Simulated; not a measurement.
TiO:

```xyz
4
Lattice="2.7083 0.0000 0.0000 0.0000 2.7083 0.0000 0.0000 0.0000 5.4167" Properties=species:S:1:pos:R:3 pbc="T T T"
Ti    0.0000    0.0000    0.0000
Ti    0.0000    0.0000    2.7083
O     1.3542    1.3542    1.3542
O     1.3542    1.3542    4.0625
```

The cell comes from a database or a generator and needn't be the stable form of this composition.

The cell isn't the ideal one: another cell of the same crystal, with 4 atoms.

Base run:

| Item | Value |
| --- | --- |
| Program | unnamed code |
| Functional | r2SCAN |
| Potentials or basis | built-in PAW |
| Cutoff | 500 eV (not typed: the program's choice for these potentials) |
| k mesh | 7 × 7 × 4 |
| Occupations | gaussian, width 0.05 eV |
| Spin | collinear spin, antiferromagnetic start |
| Starting moments | [1.0, -1.0, 0.0, 0.0] μB |
| Hubbard terms | Ti d U = 2 eV |

Its results: band gap on the k mesh none (metal or under the smearing width); pressure -11.7 GPa; net moment 0.20 μB per cell; site moments Ti +0.49, -0.35; O +0.01 μB.

Problem. The run is repeated on the same cell with these changes: functional from r2SCAN to LDA; cutoff from 500 eV (not typed: the program's choice for these potentials) to 420 eV (not typed: the program's choice for these potentials). What comes out?

Solution. Band gap on the k mesh none (metal or under the smearing width); pressure -25.1 GPa; net moment -0.16 μB per cell; site moments Ti +0.10, -0.22; O -0.01 μB.

Caveats: the magnetic or orbital state may not be the lowest; the PAW data sets come from PBE, with cores solved anew for the run's functional, which leaves a small shift of forces and pressure; the starting moments weren't kept.

Wall time of the runs with 4 atoms in the input: LDA+U single point, 15 s; r2SCAN+U single point, 94 s. They ran on 2 threads of Arm Neoverse V2. Launch command: `dft run input.yaml --threads 2 --pin off --max-ram 5632MiB --backend cpu --events-out ev --progress --plain --runs-dir out`. This isn't a like-for-like benchmark. The hosts were shared, so the times are rough. The program was a development build.
